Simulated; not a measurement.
# C6F5I: the cost of one run

Computed with an electronic-structure code (the levels named in each step, unless a step's input says otherwise).

## (1) Starting point

Bond lengths: F1–C2 1.330 Å, C2–C3 1.393 Å, C3–F4 1.331 Å, C3–C5 1.392 Å, C5–F6 1.330 Å, C5–C7 1.388 Å, C7–I8 2.089 Å, C7–C9 1.389 Å, C9–F10 1.330 Å, C2–C11 1.393 Å, C9–C11 1.392 Å, C11–F12 1.331 Å. Angles (14 of 18 angles, heavy atoms first): F1–C2–C3 120.1°, F1–C2–C11 120.1°, C3–C2–C11 119.8°, C2–C3–F4 120.1°, C2–C3–C5 119.8°, F4–C3–C5 120.1°, C3–C5–F6 119.5°, C3–C5–C7 120.8°, F6–C5–C7 119.7°, C5–C7–I8 120.5°, C5–C7–C9 119.1°, I8–C7–C9 120.4°, C7–C9–F10 119.8°, C7–C9–C11 120.8°.

As a file:

```xyz
12

F    -4.0372   -0.3708    0.0818
C    -2.7134   -0.2494    0.0522
C    -2.1277    1.0148    0.0339
F    -2.8911    2.1051    0.0433
C    -0.7414    1.1340    0.0078
F    -0.1893    2.3438   -0.0076
C     0.0692    0.0069   -0.0042
I     2.1496    0.1972   -0.0372
C    -0.5225   -1.2499    0.0153
F     0.2405   -2.3391    0.0067
C    -1.9075   -1.3849    0.0396
F    -2.4597   -2.5960    0.0542
```

## (2) A rough first relaxation, PBE-D4/def2-SVP

input.yaml reads:

```yaml
crystal:
  periodic: [false, false, false]
  atoms:
    - { symbol: F, position_ang: [-4.03717, -0.37075, 0.08178] }
    - { symbol: C, position_ang: [-2.71339, -0.24937, 0.0522] }
    - { symbol: C, position_ang: [-2.12771, 1.01478, 0.03388] }
    - { symbol: F, position_ang: [-2.89112, 2.10514, 0.04326] }
    - { symbol: C, position_ang: [-0.74136, 1.134, 0.00776] }
    - { symbol: F, position_ang: [-0.18926, 2.34376, -0.00761] }
    - { symbol: C, position_ang: [0.06921, 0.00691, -0.00424] }
    - { symbol: I, position_ang: [2.1496, 0.19722, -0.03715] }
    - { symbol: C, position_ang: [-0.52255, -1.24993, 0.01527] }
    - { symbol: F, position_ang: [0.24054, -2.33906, 0.00668] }
    - { symbol: C, position_ang: [-1.90749, -1.38493, 0.03963] }
    - { symbol: F, position_ang: [-2.4597, -2.59596, 0.05422] }
magnetization:
  spin_polarized: true
  initial_magnetization: 1
total_charge: 1
basis:
  gaussian: { orbitals: def2-SVP }
hamiltonian:
  xc: pbe
  dispersion: d4
relax:
  f_tol: 0.03
  max_steps: 200
```

Command:

```bash
$ dft run input.yaml --threads 8 --pin off --max-ram 22528MiB --backend cpu --events-out ev --progress --plain --runs-dir out
```

Q: Estimate wall time and peak memory on 8 threads of Intel Xeon Platinum 8259CL at 2.50GHz (Skylake/Cascade Lake), shared host.

About 28 s, with a peak of 0.69 GiB.
